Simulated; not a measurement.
# BeI: structure types compared, part 2 of 3

Which of 2 starting structures gives the lowest energy for BeI? Each is relaxed alike.

DFT PBE, scalar-relativistic, plane waves, PAW. Earlier steps stand in the parts before.

## 6. Candidate B: tenorite type (C2/c, No. 15)

Symmetry: C2/c, No. 15, monoclinic system. Conventional cell: a = 6.326 Å, b = 4.623 Å, c = 6.927 Å, α = 90.00°, β = 99.54°, γ = 90.00°. Be (site symmetry -1) has 4 I at 2.63 to 2.65 Å as nearest neighbours. I (site symmetry 2) has 4 Be at 2.63 to 2.65 Å as nearest neighbours.

```cif
data_structure
_symmetry_space_group_name_H-M 'P 1'
_symmetry_Int_Tables_number 1
_cell_length_a 3.9176
_cell_length_b 3.9176
_cell_length_c 6.9274
_cell_angle_alpha 97.690
_cell_angle_beta 97.690
_cell_angle_gamma 72.315
_cell_volume 99.89
loop_
_atom_site_label
_atom_site_type_symbol
_atom_site_fract_x
_atom_site_fract_y
_atom_site_fract_z
_atom_site_occupancy
Be1 Be 0.00000 0.50000 0.00000 1
Be2 Be 0.50000 0.00000 0.50000 1
I1 I 0.58160 0.41840 0.25000 1
I2 I 0.41840 0.58160 0.75000 1
```

## 7. A first look at the start (candidate B)

input.yaml

```yaml
crystal:
  lattice:
    - [3.1630899256, -2.3114186603, 0.0]
    - [3.1630899256, 2.3114186603, 0.0]
    - [-1.1481185086, 0.0, 6.8315637816]
  atoms:
    - { symbol: Be, position: [0.0, 0.5, 0.0] }
    - { symbol: Be, position: [0.5, 0.0, 0.5] }
    - { symbol: I, position: [0.5816, 0.4184, 0.25] }
    - { symbol: I, position: [0.4184, 0.5816, 0.75] }
basis:
  ecutwfc: 420
kpoints:
  mp_grid: { grid: [6, 6, 4] }
hamiltonian:
  xc: pbe
scf:
  occupations: { method: gaussian, width: 0.1 }
  lower_state_search: "off"
output:
  forces: true
  stress: true
  eigenvalues: true
```

On the command line:

```sh
$ dft run input.yaml --threads 1 --pin off --max-ram 2560MiB --backend cpu --events-out ev --progress --plain --runs-dir out
```

What it wrote (excerpt; [...] marks lines left out):

```text
Warning: RAYON_NUM_THREADS=1 ignored (pool sized by the plan → 1); use --threads N
[...]
Pseudopotentials: kind: paw
Pseudopotential: Be, paw, valence charge 2, recommended cutoff 420 eV (normal), Be.paw
Pseudopotential: I, paw, valence charge 17, recommended cutoff 420 eV (normal), I.paw
Functional definition: PBE
[...]
Crystal: 4 atoms, lattice volume = 99.894 Å³
[...]
  atom   1  Be     0.00000000     0.00000000    -0.00000000
  atom   2  Be    -0.00000000     0.00000000    -0.00000000
  atom   3  I      0.00000000    -0.01729487     0.00000000
  atom   4  I      0.00000000     0.01729487     0.00000000
[...]
--- Stress (GPa, compression-positive) ---
       -5.409551       0.000000      -0.618385
        0.000000      -3.216438       0.000000
       -0.618385       0.000000       3.968401
  P = ⅓ Tr σ = -1.5525 GPa (-15.525 kbar)
--- Band table (eV; the first three rows and the last of 47) ---
[... band rows left out ...]
[...]
```

Run time: 5.6 s. Hardware: 1 thread of Intel Xeon Platinum 8375C at 2.90GHz (Ice Lake), shared host; peak memory 0.43 GiB.

The probe gives pressure -1.6 GPa, largest force 0.02 eV/Å, gap on this mesh none (metal). The gap decides the next run's mesh: 12×12×8 points.

## 8. Full relaxation (candidate B)

Changes to input.yaml since step 7:

```diff
@@ -13,3 +13,3 @@
 kpoints:
-  mp_grid: { grid: [6, 6, 4] }
+  mp_grid: { grid: [12, 12, 8] }
 hamiltonian:
@@ -18,3 +18,2 @@
   occupations: { method: gaussian, width: 0.1 }
-  lower_state_search: "off"
 output:
@@ -23 +22,6 @@
   eigenvalues: true
+relax:
+  adjacent_minimum: "off"
+  f_tol: 0.01
+  max_steps: 80
+  cell: { stress_tol: 0.05 }
```

On the command line:

```sh
$ dft run input.yaml --threads 1 --pin off --max-ram 2560MiB --backend cpu --events-out ev --progress --plain --runs-dir out
```

What it wrote:

```text
Warning: RAYON_NUM_THREADS=1 ignored (pool sized by the plan → 1); use --threads N
Engine: dft, x86_64-unknown-linux-gnu
Pseudopotentials: kind: paw
Pseudopotential: Be, paw, valence charge 2, recommended cutoff 420 eV (normal), Be.paw
Pseudopotential: I, paw, valence charge 17, recommended cutoff 420 eV (normal), I.paw
Functional definition: PBE
  parameter kappa = 0.804
  parameter beta = 0.06672455060314922
  exchange = pbe_x(kappa = kappa, mu = beta*pi^2/3)
  correlation = pbe_c(beta = beta)
Crystal: 4 atoms, lattice volume = 99.894 Å³
Basis set: ecut = 420 eV, 1993 PW (Γ), exchange–correlation on 54×54×96 points (8 copies of the dense FFT grid, shifted against one another)
Bands: 23, of which v1, the nominal top of the filled ones, is band 19 counted from 1 (18 counted from 0)
Symmetry: 4 space group operations
Space group: C2/c (ITA 15), of the structure as read, at distance tolerance 4.6e-5 Å
k-points: 320 of 1152
Non-local potential: Be, projectors of the file, l = 0: 2, l = 1: 2, l = 2: 1
Non-local potential: I, projectors of the file, l = 0: 2, l = 1: 2, l = 2: 2, l = 3: 2
PAW form: soft (Blöchl's): semilocal exchange-correlation on the pseudo side does not see the compensation charge
PAW one-centre angular grid: Be, 110 points (default); XC on 64 Gauss nodes
PAW one-centre angular grid: I, 590 points (default); XC on 64 Gauss nodes
Initial density: superposition of atomic densities (neutral atoms: chi_scale 0, normalization atom), corrected by the library's trained network
Initial wavefunctions: pseudopotential atomic-orbital guess
Functional: x = pbe(κ = 0.804, μ = 0.2195149727645171), c = pbe(β = 0.06672455060314922)
SCF iter   1: F=—  HF=-15208.314506 eV  |F-HF|=—  |Δ(HF+E_count)|=         —  Δρ=4.04e-3  dr2=2.73e-2  ethr=1.77e-3  ⟨swp⟩=9.3  Hψ=39729  notcnv=0
preconditioner: auto → Kerker (q_TF=auto, 2.322 Å⁻¹)  [metal: Δε(μ)=0.013 eV  Ē_g=8.556 eV  σ=0.100 eV  W_gap=0.07  n_scr=20 (ndim 8)  ℏωp=15.8 eV  f_vac=0.000  D(μ)=2.12/eV (n_scr^D=12)]
SCF iter   2: F=—  HF=-15208.310348 eV  |F-HF|=—  |Δ(HF+E_count)|=   4.16e-3  Δρ=2.51e-3  dr2=1.05e-2  ethr=7.18e-5  ⟨swp⟩=1.7  Hψ=10798  notcnv=0
SCF iter   3: F=—  HF=-15208.308417 eV  |F-HF|=—  |Δ(HF+E_count)|=   1.93e-3  Δρ=5.06e-4  dr2=4.21e-4  ethr=2.78e-5  ⟨swp⟩=2.0  Hψ=9496  notcnv=0
SCF iter   4: F=—  HF=-15208.308479 eV  |F-HF|=—  |Δ(HF+E_count)|=   6.26e-5  Δρ=1.92e-4  dr2=6.14e-5  ethr=1.11e-6  ⟨swp⟩=2.1  Hψ=10059  notcnv=0
SCF iter   5: F=—  HF=-15208.308479 eV  |F-HF|=—  |Δ(HF+E_count)|=   2.77e-7  Δρ=4.46e-5  dr2=2.67e-6  ethr=1.62e-7  ⟨swp⟩=2.0  Hψ=9556  notcnv=0
SCF iter   6: F=—  HF=-15208.308481 eV  |F-HF|=—  |Δ(HF+E_count)|=   1.11e-6  Δρ=1.70e-5  dr2=3.14e-7  ethr=7.03e-9  ⟨swp⟩=2.2  Hψ=10976  notcnv=0
SCF iter   7: F=-15208.308481 eV  HF=-15208.308481 eV  |F-HF|=1.65e-9  |Δ(HF+E_count)|=   9.78e-8  Δρ=4.75e-6  dr2=2.77e-8  ethr=2.63e-10  ⟨swp⟩=7.1  Hψ=34207  notcnv=0
SCF 1 converged in 7 iterations: F = -15208.308481 eV  dr2 = 2.77e-8
relax step   1: F+E_penalty+E_count = -15208.30848070 eV  Δ(F+E_penalty+E_count) = +0.000e0 eV  max|allowed force component| = 1.443e-3 eV/Å  Δτ_max = 0.0000 Å  P = -1.545 GPa  Ω = 99.894 Å³  (7 SCF iters, dr2 threshold 1.00e-7 eV, accepted)
Crystal: 4 atoms, lattice volume = 95.850 Å³
Basis set: ecut = 420 eV, 1881 PW (Γ), exchange–correlation on 54×54×96 points (8 copies of the dense FFT grid, shifted against one another)
Initial density: handed on by an earlier stage of this run
Initial wavefunctions: those handed on with the density
iter 1 solved again at ethr=1.10e-5 eV; its pass at ethr=3.10e-3 eV (dr2=4.19e-3 eV) is discarded
SCF iter   1: F=—  HF=-15208.528797 eV  |F-HF|=—  |Δ(HF+E_count)|=         —  Δρ=2.44e-3  dr2=4.01e-3  ethr=1.10e-5  ⟨swp⟩=2.1  Hψ=49768  notcnv=0
preconditioner: auto → Kerker (q_TF=auto, 2.338 Å⁻¹)  [metal: Δε(μ)=0.005 eV  Ē_g=8.730 eV  σ=0.100 eV  W_gap=0.03  n_scr=20 (ndim 8)  ℏωp=16.1 eV  f_vac=0.000  D(μ)=1.78/eV (n_scr^D=8)]
SCF iter   2: F=—  HF=-15208.528804 eV  |F-HF|=—  |Δ(HF+E_count)|=   6.55e-6  Δρ=1.48e-3  dr2=1.69e-3  ethr=1.05e-5  ⟨swp⟩=1.0  Hψ=7360  notcnv=0
SCF iter   3: F=—  HF=-15208.529000 eV  |F-HF|=—  |Δ(HF+E_count)|=   1.96e-4  Δρ=2.30e-4  dr2=5.64e-5  ethr=4.46e-6  ⟨swp⟩=2.0  Hψ=9503  notcnv=0
SCF iter   4: F=—  HF=-15208.529073 eV  |F-HF|=—  |Δ(HF+E_count)|=   7.24e-5  Δρ=5.65e-5  dr2=5.18e-6  ethr=1.48e-7  ⟨swp⟩=2.1  Hψ=10085  notcnv=0
SCF iter   5: F=—  HF=-15208.529074 eV  |F-HF|=—  |Δ(HF+E_count)|=   1.61e-6  Δρ=2.09e-5  dr2=5.41e-7  ethr=1.36e-8  ⟨swp⟩=2.4  Hψ=11116  notcnv=0
SCF iter   6: F=-15208.529074 eV  HF=-15208.529074 eV  |F-HF|=5.96e-9  |Δ(HF+E_count)|=   1.24e-7  Δρ=6.73e-6  dr2=4.20e-8  ethr=1.05e-9  ⟨swp⟩=6.4  Hψ=31196  notcnv=0
SCF 2 converged in 6 iterations: F = -15208.529074 eV  dr2 = 4.20e-8
relax step   2: F+E_penalty+E_count = -15208.52907441 eV  Δ(F+E_penalty+E_count) = -2.206e-1 eV  max|allowed force component| = 1.967e-1 eV/Å  Δτ_max = 0.0087 Å  P = -1.486 GPa  Ω = 95.850 Å³  energy of the carried Pulay correction = +4.982e-4 eV  (6 SCF iters, dr2 threshold 4.00e-7 eV, accepted)
Crystal: 4 atoms, lattice volume = 86.897 Å³
Basis set: ecut = 420 eV, 1667 PW (Γ), exchange–correlation on 54×54×96 points (8 copies of the dense FFT grid, shifted against one another)
iter 1 solved again at ethr=2.05e-4 eV; its pass at ethr=3.10e-3 eV (dr2=7.80e-2 eV) is discarded
SCF iter   1: F=—  HF=-15208.581821 eV  |F-HF|=—  |Δ(HF+E_count)|=         —  Δρ=1.12e-2  dr2=7.95e-2  ethr=2.05e-4  ⟨swp⟩=1.1  Hψ=45795  notcnv=0
preconditioner: auto → Kerker (q_TF=auto, 2.377 Å⁻¹)  [metal: Δε(μ)=0.002 eV  Ē_g=9.141 eV  σ=0.100 eV  W_gap=0.01  n_scr=20 (ndim 8)  ℏωp=16.9 eV  f_vac=0.000  D(μ)=1.34/eV (n_scr^D=2)]
SCF iter   2: F=—  HF=-15208.563944 eV  |F-HF|=—  |Δ(HF+E_count)|=   1.79e-2  Δρ=5.58e-3  dr2=2.67e-2  ethr=2.05e-4  ⟨swp⟩=1.5  Hψ=9185  notcnv=0
SCF iter   3: F=—  HF=-15208.558126 eV  |F-HF|=—  |Δ(HF+E_count)|=   5.82e-3  Δρ=9.54e-4  dr2=1.10e-3  ethr=7.03e-5  ⟨swp⟩=2.2  Hψ=10317  notcnv=0
SCF iter   4: F=—  HF=-15208.558040 eV  |F-HF|=—  |Δ(HF+E_count)|=   8.61e-5  Δρ=3.27e-4  dr2=1.17e-4  ethr=2.89e-6  ⟨swp⟩=2.2  Hψ=9680  notcnv=0
SCF iter   5: F=—  HF=-15208.558079 eV  |F-HF|=—  |Δ(HF+E_count)|=   3.89e-5  Δρ=1.23e-4  dr2=1.03e-5  ethr=3.09e-7  ⟨swp⟩=2.8  Hψ=13643  notcnv=0
SCF iter   6: F=—  HF=-15208.558080 eV  |F-HF|=—  |Δ(HF+E_count)|=   1.26e-6  Δρ=2.86e-5  dr2=5.24e-7  ethr=2.72e-8  ⟨swp⟩=2.0  Hψ=12086  notcnv=0
SCF iter   7: F=-15208.558080 eV  HF=-15208.558080 eV  |F-HF|=2.17e-8  |Δ(HF+E_count)|=   8.62e-8  Δρ=9.37e-6  dr2=7.08e-8  ethr=1.05e-9  ⟨swp⟩=6.8  Hψ=32031  notcnv=0
SCF 3 converged in 7 iterations: F = -15208.558080 eV  dr2 = 7.08e-8
relax step   3: F+E_penalty+E_count = -15208.55808035 eV  Δ(F+E_penalty+E_count) = -2.901e-2 eV  max|allowed force component| = 2.335e-2 eV/Å  Δτ_max = 0.1408 Å  P = +2.275 GPa  Ω = 86.897 Å³  energy of the carried Pulay correction = +1.674e-3 eV  (7 SCF iters, dr2 threshold 4.00e-7 eV, accepted)
[... from here on, the SCF cycles and remarks between the steps are left out ...]
relax step   4: F+E_penalty+E_count = -15208.59908308 eV  Δ(F+E_penalty+E_count) = -4.100e-2 eV  max|allowed force component| = 1.142e-1 eV/Å  Δτ_max = 0.0252 Å  P = -0.165 GPa  Ω = 91.885 Å³  energy of the carried Pulay correction = +1.005e-3 eV  (6 SCF iters, dr2 threshold 4.00e-7 eV, accepted)
relax step   5: F+E_penalty+E_count = -15208.63755523 eV  Δ(F+E_penalty+E_count) = -3.847e-2 eV  max|allowed force component| = 9.211e-2 eV/Å  Δτ_max = 0.0901 Å  P = -0.014 GPa  Ω = 92.526 Å³  energy of the carried Pulay correction = +9.199e-4 eV  (6 SCF iters, dr2 threshold 4.00e-7 eV, accepted)
relax step   6: F+E_penalty+E_count = -15208.68097964 eV  Δ(F+E_penalty+E_count) = -4.342e-2 eV  max|allowed force component| = 6.043e-2 eV/Å  Δτ_max = 0.1537 Å  P = +0.259 GPa  Ω = 93.517 Å³  energy of the carried Pulay correction = +7.895e-4 eV  (7 SCF iters, dr2 threshold 4.00e-7 eV, accepted)
relax step   7: F+E_penalty+E_count = -15208.69490545 eV  Δ(F+E_penalty+E_count) = -1.393e-2 eV  max|allowed force component| = 1.399e-1 eV/Å  Δτ_max = 0.0941 Å  P = -0.012 GPa  Ω = 94.698 Å³  energy of the carried Pulay correction = +6.365e-4 eV  (6 SCF iters, dr2 threshold 4.00e-7 eV, accepted)
relax step   8: F+E_penalty+E_count = -15208.70647350 eV  Δ(F+E_penalty+E_count) = -1.157e-2 eV  max|allowed force component| = 5.675e-3 eV/Å  Δτ_max = 0.0698 Å  P = +0.031 GPa  Ω = 94.664 Å³  energy of the carried Pulay correction = +6.446e-4 eV  (6 SCF iters, dr2 threshold 4.00e-7 eV, accepted)
relax step   9: F+E_penalty+E_count = -15208.70662728 eV  Δ(F+E_penalty+E_count) = -1.538e-4 eV  max|allowed force component| = 1.167e-3 eV/Å  Δτ_max = 0.0028 Å  P = -0.025 GPa  Ω = 94.757 Å³  energy of the carried Pulay correction = +6.325e-4 eV  (5 SCF iters, dr2 threshold 7.72e-8 eV, accepted)
relax step  10: F+E_penalty+E_count = -15208.70666289 eV  Δ(F+E_penalty+E_count) = -3.561e-5 eV  max|allowed force component| = 7.359e-5 eV/Å  Δτ_max = 0.0011 Å  P = -0.002 GPa  Ω = 94.718 Å³  energy of the carried Pulay correction = +6.375e-4 eV  (4 SCF iters, dr2 threshold 2.86e-8 eV, accepted)
relax step  11: F+E_penalty+E_count = -15208.70793392 eV  Δ(F+E_penalty+E_count) = -1.271e-3 eV  max|allowed force component| = 5.190e-6 eV/Å  Δτ_max = 0.0000 Å  P = +0.023 GPa  Ω = 94.718 Å³  stress off target by 6.55e-2 GPa  SCF on the basis re-selected at this cell (its energy is not comparable with the rows above)  (7 SCF iters)
relax step  12: F+E_penalty+E_count = -15208.70807189 eV  Δ(F+E_penalty+E_count) = -1.380e-4 eV  max|allowed force component| = 6.249e-5 eV/Å  Δτ_max = 0.0006 Å  P = +0.003 GPa  Ω = 94.773 Å³  energy of the carried Pulay correction = -7.539e-6 eV  (5 SCF iters, dr2 threshold 1.07e-8 eV, accepted)
relax step  13: F+E_penalty+E_count = -15208.70812574 eV  Δ(F+E_penalty+E_count) = -5.385e-5 eV  max|allowed force component| = 7.697e-4 eV/Å  Δτ_max = 0.0009 Å  P = +0.021 GPa  Ω = 94.729 Å³  energy of the carried Pulay correction = -2.207e-6 eV  (7 SCF iters, accepted)
iter 1 solved again at ethr=3.11e-7 eV; its pass at ethr=3.10e-3 eV (dr2=1.18e-4 eV) is discarded
SCF iter   1: F=—  HF=-15208.707075 eV  |F-HF|=—  |Δ(HF+E_count)|=         —  Δρ=2.50e-4  dr2=1.27e-6  ethr=3.11e-7  ⟨swp⟩=3.3  Hψ=57437  notcnv=0
preconditioner: auto → Kerker (q_TF=auto, 2.343 Å⁻¹)  [metal: Δε(μ)=0.005 eV  Ē_g=9.191 eV  σ=0.100 eV  W_gap=0.03  n_scr=16 (ndim 8)  ℏωp=16.2 eV  f_vac=0.000  D(μ)=1.17/eV (n_scr^D=2)]
SCF iter   2: F=—  HF=-15208.707881 eV  |F-HF|=—  |Δ(HF+E_count)|=   8.05e-4  Δρ=1.26e-4  dr2=3.14e-7  ethr=3.33e-9  ⟨swp⟩=2.0  Hψ=10150  notcnv=0
SCF iter   3: F=—  HF=-15208.708128 eV  |F-HF|=—  |Δ(HF+E_count)|=   2.48e-4  Δρ=2.52e-6  dr2=8.08e-10  ethr=8.27e-10  ⟨swp⟩=2.0  Hψ=9406  notcnv=0
SCF iter   4: F=—  HF=-15208.708128 eV  |F-HF|=—  |Δ(HF+E_count)|=   9.18e-8  Δρ=3.45e-7  dr2=2.47e-10  ethr=1.00e-12  ⟨swp⟩=7.9  Hψ=36503  notcnv=0
SCF iter   5: F=—  HF=-15208.708128 eV  |F-HF|=—  |Δ(HF+E_count)|=  7.28e-11  Δρ=1.72e-7  dr2=6.45e-11  ethr=1.00e-12  ⟨swp⟩=1.4  Hψ=7576  notcnv=0
SCF iter   6: F=-15208.708128 eV  HF=-15208.708128 eV  |F-HF|=3.64e-12  |Δ(HF+E_count)|=  2.55e-11  Δρ=6.16e-8  dr2=6.97e-12  ethr=1.00e-12  ⟨swp⟩=4.1  Hψ=20941  notcnv=0
SCF 14 converged in 6 iterations: F = -15208.708128 eV  dr2 = 6.97e-12
relax step  14: F+E_penalty+E_count = -15208.70812848 eV  Δ(F+E_penalty+E_count) = -2.733e-6 eV  max|allowed force component| = 7.709e-4 eV/Å  Δτ_max = 0.0000 Å  P = +0.021 GPa  Ω = 94.729 Å³  stress off target by 3.43e-2 GPa  SCF on the basis re-selected at this cell (its energy is not comparable with the rows above)  (6 SCF iters)
basis re-selected at this cell: Δ(F+E_penalty+E_count) = -2.733e-6 eV, ΔP = -0.000 GPa vs the last step (what re-selecting the basis moved, of the pressure what is left beyond the Pulay correction that the steps carried, after the strain that the cell walked since its last selection, with what the two solves' SCF thresholds leave and, on support functions, any second-order correction that the steps lacked; it is no measure of the basis error at this ecutwfc). This SCF's stress stands 3.43e-2 GPa from its target on what of the cell is left free (relax.cell.stress_tol is 5.00e-2 GPa) and its largest allowed force component is 7.71e-4 eV/Å (relax.f_tol is 1.00e-2 eV/Å): within both
SCF converged after 6 iterations
Free energy (F): -15208.708128 eV
Harris-Foulkes:  -15208.708128 eV  (|F-HF|=3.64e-12)
Internal energy: -15208.702272 eV  (E = F + TS)
E sigma→0 (E₀):  -15208.705200 eV
Entropy (-TS):   -0.005856 eV (-1.464 meV/atom)
Fermi energy:    8.755180 eV
--- Per-component energies (eV) ---
  E_band       = -744.116727
  E_kinetic    = 412.733219
  E_local      = -4029.262514  (includes V_loc(G=0)·N_el)
  E_nonlocal   = -172.586075
  E_hartree    = 2087.775250
  E_xc         = -292.050904
  E_vxc        = -294.423058  (∫ρ·V_xc dr)
  E_paw        = -9751.655613  (= ΣΔE_a)
  E_vpaw       = -836.128845  (= ΣTr[D̂ρ^β])
  E_aug_tail   = -0.000042  (compensation charges beyond the density's cutoff)
  E_ewald      = -3463.655593
  E_smearing   = -0.005856  (= −TS)
  E_closure    = 0.000000  (closes the sum)
  Σ components = -15208.708128   (vs F -15208.708128, Δ=0.00e0)
--- Forces (eV/Å), atoms counted from 1 ---
  atom   1  Be     0.00000000     0.00000000     0.00000000
  atom   2  Be     0.00000000     0.00000000     0.00000000
  atom   3  I      0.00000000     0.00077086     0.00000000
  atom   4  I     -0.00000000    -0.00077086    -0.00000000
  max |Σ_I F_I| component: 1.97e-31 eV/Å
--- Stress (GPa, compression-positive) ---
        0.030945       0.000000       0.010778
        0.000000       0.031368      -0.000000
        0.010778      -0.000000      -0.000430
  P = ⅓ Tr σ = 0.0206 GPa (0.206 kbar)
--- Band table (eV; the first three rows and the last of 320) ---
  k-point 0: bands = ["-38.6359", "-38.6282", "-38.6162", "-38.6161", "-38.6143", "-38.6143", "-38.5977", "-38.5976", "-38.5847", "-38.5846", "-7.4269", "-6.5931", "0.0969", "4.3299", "4.5631", "4.5633", "5.8546", "5.8549", "7.7962", "10.4858", "10.6284", "10.6287", "11.3784"]
  k-point 1: bands = ["-38.6356", "-38.6285", "-38.6161", "-38.6161", "-38.6144", "-38.6144", "-38.5977", "-38.5976", "-38.5847", "-38.5846", "-7.4011", "-6.6332", "0.2160", "4.0353", "4.5936", "4.5937", "5.7927", "5.7930", "8.0274", "10.4525", "10.7637", "10.7640", "11.2032"]
  k-point 2: bands = ["-38.6348", "-38.6293", "-38.6159", "-38.6159", "-38.6146", "-38.6146", "-38.5977", "-38.5976", "-38.5847", "-38.5846", "-7.3257", "-6.7422", "0.5601", "3.3550", "4.6801", "4.6802", "5.6341", "5.6343", "8.5178", "10.2819", "10.9879", "11.1425", "11.1429"]
  k-point 319: bands = ["-38.6293", "-38.6293", "-38.6165", "-38.6165", "-38.6164", "-38.6164", "-38.5893", "-38.5893", "-38.5870", "-38.5870", "-5.8115", "-5.8115", "1.8780", "1.8780", "2.2409", "2.2409", "3.3434", "3.3434", "7.7987", "7.7987", "9.9115", "9.9115", "10.7492"]
--- Relaxed structure (12 steps of the walk, 12 accepted, 2 SCFs on fresh bases) ---
  F+E_penalty+E_count = -15208.70812848 eV   max|allowed force component| = 7.709e-4 eV/Å   (the final SCF, on the basis selected at the relaxed cell)
  cell:  # Å, volume = 94.7289 Å³
    - [2.5693565330178547, -2.576803957410294, 0.18795077255535533]
    - [2.5693565330178547, 2.576803957410294, 0.18795077255535533]
    - [-0.5266774386508202, 0.0, 7.115439681897573]
  atoms:
    - { symbol: Be, position: [-3.3176586478056436e-17, 0.49999999999999994, -3.469446951953614e-18] }
    - { symbol: Be, position: [0.5, -2.0816681711721685e-17, 0.4999999999999998] }
    - { symbol: I, position: [0.5001829850164317, 0.49981701498356823, 0.24999999999999994] }
    - { symbol: I, position: [0.4998170149835682, 0.5001829850164317, 0.7499999999999999] }
```

Run time: 8.5 min. Hardware: 1 thread of Intel Xeon Platinum 8375C at 2.90GHz (Ice Lake), shared host; peak memory 0.85 GiB.

The steps of the relaxation:

| step | E - E(step 1) (eV/cell) | largest force component (eV/Å) | pressure (GPa) | volume (Å³) |
| --- | --- | --- | --- | --- |
| 1 | 0.0000 | 0.0014 | -1.54 | 99.89 |
| 2 | -0.2206 | 0.1967 | -1.49 | 95.85 |
| 3 | -0.2496 | 0.0233 | 2.27 | 86.90 |
| 4 | -0.2906 | 0.1142 | -0.16 | 91.88 |
| 5 | -0.3291 | 0.0921 | -0.01 | 92.53 |
| 6 | -0.3725 | 0.0604 | 0.26 | 93.52 |
| 7 | -0.3864 | 0.1399 | -0.01 | 94.70 |
| 8 | -0.3980 | 0.0057 | 0.03 | 94.66 |
| 9 | -0.3981 | 0.0012 | -0.03 | 94.76 |
| 10 | -0.3982 | 0.0001 | 0.00 | 94.72 |
| 11 | -0.3995 | 0.0000 | 0.02 | 94.72 |
| 12 | -0.3996 | 0.0001 | 0.00 | 94.77 |
| 13 | -0.3996 | 0.0008 | 0.02 | 94.73 |
| 14 | -0.3996 | 0.0008 | 0.02 | 94.73 |

Step 1 is the start. Steps 11, 14 each repeat the geometry before them on a plane-wave basis chosen anew, so the energy can jump there without any move.

Lengths and angles in the start's conventional setting:

|  | before | after | change |
| --- | --- | --- | --- |
| a (Å) | 6.326 | 5.152 | -18.6 % |
| b (Å) | 4.623 | 5.154 | +11.5 % |
| c (Å) | 6.927 | 7.135 | +3.0 % |
| β (°) | 99.54 | 90.05 | -9.5 % |
| volume (Å³/atom) | 24.97 | 23.68 | -5.2 % |
| shortest distance (Å) | 2.635 | 2.549 | -3.2 % |
| space group (0.01 Å) | C2/c | P4_2/mmc | changed |

The run keeps the 4 symmetry operations of the start, so it could not have lowered the symmetry.

## 9. Variant: xc_grid 1, xc revpbe, n_extra_bands 32, ecutwfc left out

input.yaml

```yaml
crystal:
  lattice:
    - [2.569356533, -2.5768039574, 0.1879507726]
    - [2.569356533, 2.5768039574, 0.1879507726]
    - [-0.5266774387, 0.0, 7.1154396819]
  atoms:
    - { symbol: Be, position: [0.0, 0.5, 0.0] }
    - { symbol: Be, position: [0.5, 0.0, 0.5] }
    - { symbol: I, position: [0.500182985, 0.499817015, 0.25] }
    - { symbol: I, position: [0.499817015, 0.500182985, 0.75] }
basis:
  xc_grid: 1
kpoints:
  mp_grid: { grid: [12, 12, 8] }
hamiltonian:
  xc: revpbe
scf:
  occupations: { method: gaussian, width: 0.1 }
  n_extra_bands: 32
output:
  forces: true
  eigenvalues: true
  stress: true
```

On the command line:

```sh
$ dft run input.yaml --threads 1 --pin off --max-ram 2560MiB --backend cpu --events-out ev --progress --plain --runs-dir out
```

What it wrote (excerpt; [...] marks lines left out):

```text
Warning: RAYON_NUM_THREADS=1 ignored (pool sized by the plan → 1); use --threads N
scf.n_extra_bands = 32 over 19 filled bands (N_el = 38.0): the run solves 51 bands
[...]
Pseudopotentials: kind: paw
Pseudopotential: Be, paw, valence charge 2, recommended cutoff 420 eV (normal), Be.paw
Pseudopotential: I, paw, valence charge 17, recommended cutoff 420 eV (normal), I.paw
Functional definition: revPBE
[...]
Crystal: 4 atoms, lattice volume = 94.729 Å³
[...]
--- Forces (eV/Å), atoms counted from 1 ---
  atom   1  Be     0.00000000     0.00000000     0.00000000
  atom   2  Be     0.00000000     0.00000000     0.00000000
  atom   3  I      0.00000000     0.00067023     0.00000000
  atom   4  I      0.00000000    -0.00067023    -0.00000000
[...]
--- Stress (GPa, compression-positive) ---
        0.977440       0.000000      -0.008137
        0.000000       0.976591      -0.000000
       -0.008137      -0.000000       1.201801
  P = ⅓ Tr σ = 1.0519 GPa (10.519 kbar)
--- Band table (eV; the first three rows and the last of 320) ---
[...]
```

Run time: 53 s. Hardware: 1 thread of Intel Xeon Platinum 8375C at 2.90GHz (Ice Lake), shared host; peak memory 1.2 GiB.

```tsv
run	ending	energy change	pressure (GPa)	gap (eV)	force (eV/Å)	cycles	time
step 8	converged	-	0.0	0.00	0.00	-	8.5 min
variant	converged	not comparable	1.1	0.00	0.00	7	53 s
```

After a change of functional the difference of the totals has no physical meaning; the pressure goes from 0.0 to 1.1 GPa. The numerical grids changed too.

(Continued in part 3 of 3.)
